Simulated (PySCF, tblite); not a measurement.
# C₃H₁₁GeOSi radical: geometry, infrared bands and EPR parameters

What infrared bands and EPR parameters should C₃H₁₁GeOSi radical (`[CH2]C[CH2][GeH2][O][SiH3]`) show?

The runs use tblite 0.8.0 and PySCF 2.14.0, with density-fitted response routines of our own; the level of theory stands in each step. All values are computed, except where a source is named. Atoms are numbered from 0 throughout.

## 1. The starting structure

17 atoms, charge 0, multiplicity 2; geometry from: force field or distance geometry start.

Bonds of the start (Å): C0–C1 1.51, C1–C2 1.51, C2–Ge3 1.91, Ge3–O4 1.78, O4–Si5 1.73, C0–H6 1.13, C0–H7 1.12, C1–H8 1.11, C1–H9 1.11, C2–H10 1.12, C2–H11 1.14, Ge3–H12 1.55, Ge3–H13 1.58, Si5–H14 1.46, Si5–H15 1.48, Si5–H16 1.48.

## 2. Geometry optimisation with GFN2-xTB

Job settings and geometry (Å):

```
{"job": {"kind": "relax", "xc": "GFN2-xTB", "basis": "xTB"}, "charge": 0, "multiplicity": 2}
C     -1.959600     0.414900     1.102700
C     -1.733200     0.484800    -0.392000
C     -1.065400    -0.811400    -0.787800
Ge     0.613200    -1.173300     0.043900
O      1.259400     0.150500     1.046500
Si     2.677400     0.774000     0.270500
H     -3.064600     0.587400     1.226000
H     -1.430400     1.203600     1.688600
H     -1.103000     1.369900    -0.597900
H     -2.710300     0.611300    -0.900700
H     -1.001600    -0.842600    -1.906400
H     -1.793100    -1.656300    -0.560000
H      1.748100    -1.537100    -0.953500
H      0.423300    -2.462900     0.931900
H      2.854600     0.015900    -0.960900
H      3.858100     0.701100     1.156500
H      2.420200     2.182300    -0.118400
```

On the command line:

```
OMP_NUM_THREADS=1 python probes_run.py task.json out
```

One launch serves the whole session: the jobs run in the order shown.

**Question.** This job is followed by: GFN2-xTB harmonic vibrations, gas phase; UKS B3LYP, def2-TZVP-core on Ge, pcH-1 on C H O Si, non-relativistic, mean-field spin-orbit, GIAO. Predict these results of the whole session: strongest single infrared mode (GFN2-xTB); zero-point energy (GFN2-xTB); g(iso) (B3LYP); ⟨S²⟩; largest a(iso) (averaged by class); potential on the surface of density 0.002 e/bohr³, 1st and 99th percentile.

The runs gave:

```
                                                                  quantity                  value
                                 strongest single infrared mode (GFN2-xTB)  1935 cm⁻¹, 549 km/mol
                                              zero-point energy (GFN2-xTB)          74.4 kcal/mol
                                                            g(iso) (B3LYP)                2.00289
                                                                      ⟨S²⟩     0.754 (exact 0.75)
                                        largest a(iso) (averaged by class)   13C on C0, 104.4 MHz
potential on the surface of density 0.002 e/bohr³, 1st and 99th percentile     -0.92 V and 1.32 V
```

Relaxing lowered the energy by 1.510 eV in 145 steps; the close pair that moved most is O4–Si5, from 1.733 to 1.618 Å. The frame itself reshapes: Ge3···Si5 goes from 2.85 to 3.25 Å. The lowest mode is imaginary (38i cm⁻¹), so the xTB geometry is not a minimum: the zero-point energy counts the real modes alone, and all values at this geometry belong to a saddle point. The strongest single mode, at 1935 cm⁻¹, moves mainly H13 and H12. GFN2-xTB is a fitted tight-binding method: band positions and strengths are rough. Its intensities can rank the bands wrongly. C0 carries the largest spin population, 1.06 e. The isotropic g lies 0.6 ppt above the free-electron value. The hyperfine terms hold no scalar relativity, which the heavier nuclei need. These values are for one conformer; the search (at its own cheap level) found 2 more, at 0.25, 1.41 kcal/mol, and measured spectra average over such forms.

Wall times with 17 atoms in the input: PySCF, 3.9 min, on one thread of Arm Neoverse V1. The hosts were shared, so the times are rough.
